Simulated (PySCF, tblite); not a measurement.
# C₅H₈GeN radical: geometry, infrared bands and EPR parameters

Aim: predict the infrared bands and EPR parameters of C₅H₈GeN radical (`[C]#C[C@]1(C)[CH2][GeH2][NH]1`).

The runs use tblite 0.8.0 and PySCF 2.14.0, with density-fitted response routines of our own; the level of theory stands in each step. All values are computed, except where a source is named. Atoms count from 0, in the outputs and in this text.

## Step 1: Starting geometry

15 atoms, charge 0, multiplicity 2; geometry from: force field or distance geometry start.

Bonds of the start (Å): C0–C1 1.18, C1–C2 1.49, C2–C3 1.50, C2–C4 1.50, C4–Ge5 1.94, Ge5–N6 1.85, N6–C2 1.44, C3–H7 1.11, C3–H8 1.12, C3–H9 1.12, C4–H10 1.10, C4–H11 1.11, Ge5–H12 1.53, Ge5–H13 1.55, N6–H14 1.05.

## Step 2: Geometry optimisation with GFN2-xTB

Job settings and geometry (Å):

```
{"job": {"kind": "relax", "xc": "GFN2-xTB", "basis": "xTB"}, "charge": 0, "multiplicity": 2}
C     -0.072900     2.337200    -1.548300
C     -0.230500     1.353600    -0.916600
C     -0.399100     0.108600    -0.122700
C     -1.840100    -0.208400     0.130400
C      0.534900     0.065500     1.047900
Ge     1.874200    -0.161900    -0.338600
N      0.281300    -1.014200    -0.723800
H     -2.379600     0.017500    -0.816800
H     -2.260000     0.420500     0.957600
H     -1.995500    -1.297600     0.326100
H      0.421200    -0.768300     1.753300
H      0.675300     1.037200     1.561900
H      2.186900     1.081300    -1.174900
H      3.077800    -1.056300     0.043300
H      0.121700    -1.907000    -0.200700
```

Started as:

```bash
OMP_NUM_THREADS=1 python probes_run.py task.json out
```

One launch serves the whole session: the jobs run in the order shown.

The program printed:

```text
step      E/eV     max force
  0    -526.92855    3.999
  1    -527.22916    4.792
  2    -527.46366    2.363
  3    -527.59631    1.195
  4    -527.71004    0.859
  5    -527.80523    0.954
  6    -527.85639    0.753
  7    -527.91775    0.526
  8    -527.95918    0.645
  9    -528.00434    0.649
 10    -528.04309    0.517
 11    -528.07009    0.361
 12    -528.09175    0.334
 13    -528.11297    0.369
 14    -528.13622    0.377
 15    -528.16256    0.413
 16    -528.19093    0.405
 17    -528.22122    0.507
 18    -528.25099    0.791
 19    -528.26625    0.771
 20    -528.26304    1.888
 21    -528.31118    0.630
 22    -528.32906    0.320
 23    -528.37910    1.115
 24    -528.41994    0.862
 25    -528.49125    0.384
 26    -528.46443    1.963
 27    -528.52800    0.910
 28    -528.54407    0.271
 29    -528.55366    0.382
 30    -528.57083    0.511
 31    -528.57818    0.387
 32    -528.58814    0.218
 33    -528.59399    0.165
 34    -528.60006    0.220
 35    -528.60506    0.233
 36    -528.60935    0.170
 37    -528.61239    0.132
 38    -528.61448    0.163
 39    -528.61597    0.264
 40    -528.61744    0.169
 41    -528.61931    0.087
 42    -528.62039    0.090
 43    -528.62178    0.093
 44    -528.62295    0.078
 45    -528.62415    0.095
 46    -528.62524    0.097
 47    -528.62647    0.088
 48    -528.62785    0.082
 49    -528.62920    0.091
 50    -528.63039    0.078
 51    -528.63133    0.072
 52    -528.63202    0.066
 53    -528.63254    0.048
 54    -528.63289    0.045
 55    -528.63316    0.045
 56    -528.63343    0.044
 57    -528.63376    0.043
 58    -528.63409    0.043
 59    -528.63440    0.052
 60    -528.63467    0.054
 61    -528.63496    0.065
 62    -528.63530    0.067
 63    -528.63565    0.050
 64    -528.63598    0.045
 65    -528.63631    0.044
 66    -528.63670    0.058
 67    -528.63710    0.051
 68    -528.63740    0.036
 69    -528.63758    0.031
 70    -528.63770    0.025
 71    -528.63781    0.026
 72    -528.63794    0.023
 73    -528.63803    0.022
 74    -528.63809    0.021
 75    -528.63814    0.014
 76    -528.63817    0.015
 77    -528.63819    0.012
 78    -528.63821    0.010
 79    -528.63823    0.010
 80    -528.63824    0.009
```

Along the way: (not every step is listed)

| step | energy from step 0 (eV) | largest force (eV/Å) |
| --- | --- | --- |
| 0 | 0.0000 | 3.9988 |
| 1 | -0.3006 | 4.7921 |
| 2 | -0.5351 | 2.3627 |
| 3 | -0.6678 | 1.1947 |
| 4 | -0.7815 | 0.8592 |
| 5 | -0.8767 | 0.9541 |
| 6 | -0.9278 | 0.7527 |
| 7 | -0.9892 | 0.5256 |
| 8 | -1.0306 | 0.6450 |
| 14 | -1.2077 | 0.3767 |
| 20 | -1.3345 | 1.8883 |
| 26 | -1.5359 | 1.9626 |
| 32 | -1.6596 | 0.2178 |
| 38 | -1.6859 | 0.1630 |
| 44 | -1.6944 | 0.0776 |
| 50 | -1.7018 | 0.0775 |
| 56 | -1.7049 | 0.0443 |
| 62 | -1.7068 | 0.0671 |
| 68 | -1.7088 | 0.0360 |
| 74 | -1.7095 | 0.0205 |
| 75 | -1.7096 | 0.0144 |
| 76 | -1.7096 | 0.0153 |
| 77 | -1.7096 | 0.0117 |
| 78 | -1.7097 | 0.0105 |
| 79 | -1.7097 | 0.0105 |
| 80 | -1.7097 | 0.0085 |

Close pairs (by a distance rule), those that changed most:

| bond | before (Å) | after (Å) | change (Å) |
| --- | --- | --- | --- |
| C2–Ge5 | 2.299 | 2.465 | +0.166 |
| C2–C4 | 1.498 | 1.545 | +0.047 |
| C4–Ge5 | 1.941 | 1.983 | +0.042 |
| N6–H14 | 1.047 | 1.008 | -0.039 |
| Ge5–H13 | 1.547 | 1.513 | -0.035 |
| C3–H8 | 1.121 | 1.088 | -0.033 |
| C3–H9 | 1.117 | 1.089 | -0.029 |
| C2–C3 | 1.497 | 1.524 | +0.027 |

The final coordinates are the input of the step that follows.

## Step 3: Infrared spectrum with GFN2-xTB

Job settings and geometry (Å):

```
{"job": {"kind": "ir", "xc": "GFN2-xTB", "basis": "xTB"}, "charge": 0, "multiplicity": 2}
C     -0.835652     2.446628    -1.436824
C     -0.655775     1.399613    -0.886627
C     -0.387430     0.157206    -0.129509
C     -1.726075    -0.435407     0.294991
C      0.599252     0.438076     1.026015
Ge     1.996500    -0.466066    -0.053069
N      0.412025    -0.752942    -0.919503
H     -2.329507    -0.666510    -0.580643
H     -2.267210     0.276401     0.914011
H     -1.554993    -1.351711     0.857324
H      0.311717    -0.079522     1.939293
H      0.721614     1.497065     1.237763
H      3.033377     0.341049    -0.805227
H      2.601937    -1.790392     0.356226
H      0.075808    -1.005499    -1.836134
```

The program printed:

```text
mode    cm-1     km/mol
  1      52.8      1.80
  2     142.5      2.87
  3     153.1      3.69
  4     208.2      0.00
  5     288.7      1.40
  6     294.6      1.82
  7     369.7      9.94
  8     382.5     30.45
  9     397.0      8.11
 10     433.9     36.61
 11     445.5    133.39
 12     519.5     24.16
 13     587.1    160.78
 14     605.1     20.18
 15     696.6     38.61
 16     728.9     26.11
 17     808.7    205.50
 18     818.4     99.32
 19     912.0     15.92
 20     955.3      8.98
 21    1004.5     17.89
 22    1079.2      1.54
 23    1122.4     25.89
 24    1167.5     30.92
 25    1184.5     24.25
 26    1243.4     99.73
 27    1389.8      3.01
 28    1421.0      4.83
 29    1475.4      1.93
 30    1483.7      1.78
 31    1864.9    284.36
 32    1922.6    544.23
 33    2267.9     33.66
 34    2985.3     17.88
 35    3010.7     13.37
 36    3017.1     27.71
 37    3031.3     23.09
 38    3039.2     16.52
 39    3435.2      4.22
```

Which atoms move in the most intense modes:

| cm⁻¹ | km/mol | atoms |
| --- | --- | --- |
| 446 | 133.4 | H14 41 %, N6 37 % |
| 587 | 160.8 | H13 51 %, H12 31 % |
| 697 | 38.6 | N6 33 %, C3 14 %, H14 12 %, C4 11 % |
| 809 | 205.5 | H13 41 %, H12 35 % |
| 818 | 99.3 | C4 27 %, N6 17 %, H12 12 % |
| 1243 | 99.7 | C2 35 %, H14 35 %, N6 15 % |
| 1865 | 284.4 | H12 65 %, H13 34 % |
| 1923 | 544.2 | H13 65 %, H12 33 % |

## Step 4: EPR parameters: B3LYP/def2-TZVP-core+pcH-1

Settings changed since step 3:

```diff
@@ -1,2 +1,2 @@
-{"job": {"kind": "ir", "xc": "GFN2-xTB", "basis": "xTB"}, "charge": 0, "multiplicity": 2}
+{"job": {"kind": "epr", "basis": "pcH-1"}, "charge": 0, "multiplicity": 2}
 C     -0.835652     2.446628    -1.436824
```

Level: UKS B3LYP, def2-TZVP-core on Ge, pcH-1 on C H N, non-relativistic, mean-field spin-orbit, GIAO.

The program printed:

```text
UKS, coarse grid
  cycle   1  E = -2326.70635580  |g| = 1.41e+00
  cycle   2  E = -2323.95314792  |g| = 1.91e+00
  cycle   3  E = -2325.92495590  |g| = 1.32e+00
  cycle   4  E = -2326.80174600  |g| = 4.14e-01
  cycle   5  E = -2326.90892036  |g| = 3.11e-01
  cycle   6  E = -2326.94268776  |g| = 2.00e-01
  cycle   7  E = -2326.96017701  |g| = 1.17e-01
  cycle   8  E = -2326.96343277  |g| = 9.06e-02
  cycle   9  E = -2326.96939854  |g| = 2.30e-02
  cycle  10  E = -2326.96976145  |g| = 1.31e-02
  cycle  11  E = -2326.96993909  |g| = 6.40e-03
  cycle  12  E = -2326.97004822  |g| = 5.77e-03
  cycle  13  E = -2326.97015117  |g| = 4.36e-03
  cycle  14  E = -2326.97022443  |g| = 1.40e-03
  cycle  15  E = -2326.97023244  |g| = 6.43e-04
UKS, final grid
  cycle   1  E = -2326.97020856  |g| = 8.51e-04
  cycle   2  E = -2326.97020791  |g| = 1.74e-03
  cycle   3  E = -2326.97020957  |g| = 8.13e-04
  cycle   4  E = -2326.97021000  |g| = 4.45e-04
  cycle   5  E = -2326.97021105  |g| = 4.10e-04
  cycle   6  E = -2326.97021151  |g| = 3.40e-04
  cycle   7  E = -2326.97021204  |g| = 2.07e-04
  cycle   8  E = -2326.97021219  |g| = 1.06e-04
  cycle   9  E = -2326.97021222  |g| = 2.56e-05
  cycle  10  E = -2326.97021222  |g| = 1.07e-05
E = -2326.97021222 Eh   <S^2> = 0.7596 (exact 0.7500)
g shifts (ppm)      1          2          3
  rmc          -176       -176       -176
  gc              6         17         23
  oz_so        -269        940       2118
  total        -438        782       1966
hyperfine (MHz)  atom isotope    a_iso     a_fc   dipolar eigenvalues
    0   13C     642.69     642.64    -58.17    -47.84    106.01
    1   13C      45.86      45.91    -31.86    -20.92     52.78
    2   13C      -2.11      -2.11     -3.71     -3.14      6.85
    3   13C       0.41       0.41     -1.17     -0.53      1.70
    4   13C      -4.88      -4.88     -0.42      0.12      0.30
    5  73Ge       2.18       2.24     -0.32     -0.11      0.43
    6   14N       4.12       4.12     -7.86     -7.61     15.47
    7    1H      -0.31      -0.31     -1.64     -0.55      2.19
    8    1H       1.41       1.41     -1.66     -0.68      2.34
    9    1H      -2.13      -2.13     -1.49     -0.48      1.97
   10    1H      -1.68      -1.68     -1.15     -0.41      1.56
   11    1H      -0.91      -0.91     -1.85     -1.29      3.13
   12    1H       8.51       8.51     -1.18     -0.43      1.61
   13    1H       8.58       8.58     -0.81     -0.64      1.45
   14    1H      -8.35      -8.37     -9.29     -1.05     10.35
```

Run time: 5.8 min. Hardware: 1 thread of Arm Neoverse N1, shared host; peak memory 1.3 GiB.

Principal g values 2.00188, 2.00310, 2.00428; g(iso) = 2.00309, against 2.00232 for a free electron.

Mean a(iso) over the nuclei that a row names, and the largest dipolar term of the row (other rows stand at the frozen geometry):

| nuclei | isotope | a(iso) (MHz) | a(iso) (G, at g = 2.0023) | largest dipolar term (MHz) |
| --- | --- | --- | --- | --- |
| C0 | 13C | 642.7 | 229.3 | 106.0 |
| C1 | 13C | 45.9 | 16.4 | 52.8 |
| H13 | 1H | 8.6 | 3.1 | 1.5 |
| H12 | 1H | 8.5 | 3.0 | 1.6 |
| H14 | 1H | -8.4 | -3.0 | 10.3 |
| C4 | 13C | -4.9 | -1.7 | -0.4 |
| N6 | 14N | 4.1 | 1.5 | 15.5 |
| Ge5 | 73Ge | 2.2 | 0.8 | 0.4 |
| C2 | 13C | -2.1 | -0.8 | 6.9 |
| H10 | 1H | -1.7 | -0.6 | 1.6 |
| H11 | 1H | -0.9 | -0.3 | 3.1 |
| C3 | 13C | 0.4 | 0.1 | 1.7 |
| H7, H8, H9 | 1H | -0.3 | -0.1 | 2.3 |

Mulliken spin populations:

C0 0.86; C1 -0.02; C2 0.00; C3 0.01; C4 0.00; Ge5 -0.01; N6 0.16; H7 0.00; H8 0.00; H9 0.00; H10 0.00; H11 0.00; H12 0.01; H13 0.00; H14 -0.01

In first order the couplings over 0.8 MHz of 1H, 14N give 96 distinct lines over 12.9 G, if the averaged nuclei exchange fast; the same motion can average rows kept apart here too.

The fields below are evaluated on a grid from the run's orbitals.

ELF in a plane through or near 8 of the atoms.

Ten even steps from ' ' (0.00) to '@' (1.00):
```
                                                        
                              ..::::..                  
                          ..==**##%%##++..              
                        ..--**%%@@@@%%##==              
                        ::++####++##%%%%++..            
          --**++..      --**##**....####==..            
      ==%%@@@@@@##      ::**##++**%%%%++--..            
    ..%%@@@@@@@@@@--      --**::..****--                
    ..%%@@@@@@@@++::....  --##@@##==                    
      ..--####..**++..::..++--==##++----::              
          ::--::**++::....==::**@@##==**==..            
      ..--##%%++::..........::++**::--++==..            
      ++@@@@@@@@@@++..        ==@@@@%%==::              
      ++@@@@@@@@@@++        ..%%@@@@@@##..              
        --%%@@@@%%::          %%@@@@@@++                
            ..::..            ..--==::                  
                                                        
                                                        
                                                        
                                                        
```
The map spans 11.2 Å across and 10.7 Å up, centred on the molecule. Atoms in the plane (x, y in Å): C0 (1.1, 2.7), C1 (0.8, 1.6), C2 (0.4, 0.2), C3 (1.7, -0.7), Ge5 (-2.0, -0.2), H9 (1.4, -1.7), H12 (-3.0, 1.0), H13 (-2.8, -1.4).

log10 of the density (e/Å³) in the same plane.

Ten even steps from '0' (-4.0) to '9' (2.0):
```
0000000000000000110000000000
0000000000000122222210000000
0000000000012234444321000000
0000000000123345555432100000
0000011111123456666532100000
0001222222234566776543100000
0012344443334567766432100000
0123456654444567765432100000
0123456665555566655432210000
0123455688666688665543211000
0123345799766667666654321000
0123355676555556678654321000
0123456665444445676543211000
0012345554333335666533210000
0012233333221233444322100000
0000112221110112232210000000
0000001110000001111100000000
0000000000000000000000000000
0000000000000000000000000000
0000000000000000000000000000
```
The map spans 11.2 Å across and 10.7 Å up, centred on the molecule. Atoms in the plane (x, y in Å): C0 (1.1, 2.7), C1 (0.8, 1.6), C2 (0.4, 0.2), C3 (1.7, -0.7), Ge5 (-2.0, -0.2), H9 (1.4, -1.7), H12 (-3.0, 1.0), H13 (-2.8, -1.4).

On the surface of density 0.002 e/bohr³ the electrostatic potential runs from -1.25 V near C0 to 1.72 V near Ge5.

The spin density lies nearest to C0 70 %; C1 13 %; N6 12 %.

## Step 5: Outcome

| quantity | value |
| --- | --- |
| strongest single infrared mode (GFN2-xTB) | 1923 cm⁻¹, 544 km/mol |
| zero-point energy (GFN2-xTB) | 67.1 kcal/mol |
| g(iso) (B3LYP) | 2.00309 |
| ⟨S²⟩ | 0.760 (exact 0.75) |
| largest a(iso) (averaged by class) | 13C on C0, 642.7 MHz |
| potential on the surface of density 0.002 e/bohr³, 1st and 99th percentile | -1.25 V and 1.72 V |

**Reading.** Relaxing lowered the energy by 1.710 eV in 80 steps; the close pair that moved most is C2–Ge5, from 2.299 to 2.465 Å. The frame itself reshapes: C1···Ge5 goes from 2.66 to 3.35 Å. All 39 modes are real, so the xTB geometry is a minimum. The strongest single mode, at 1923 cm⁻¹, moves mainly H13 and H12. Unscaled tight-binding wavenumbers are off by several per cent, some by more. Its intensities can rank the bands wrongly. Most of the unpaired spin sits on C0 (0.86 e). The isotropic g lies 0.8 ppt above the free-electron value. The hyperfine terms hold no scalar relativity, which the heavier nuclei need. The conformer search found further structures of the same energy, which may be mirror or relabelled copies of this one.
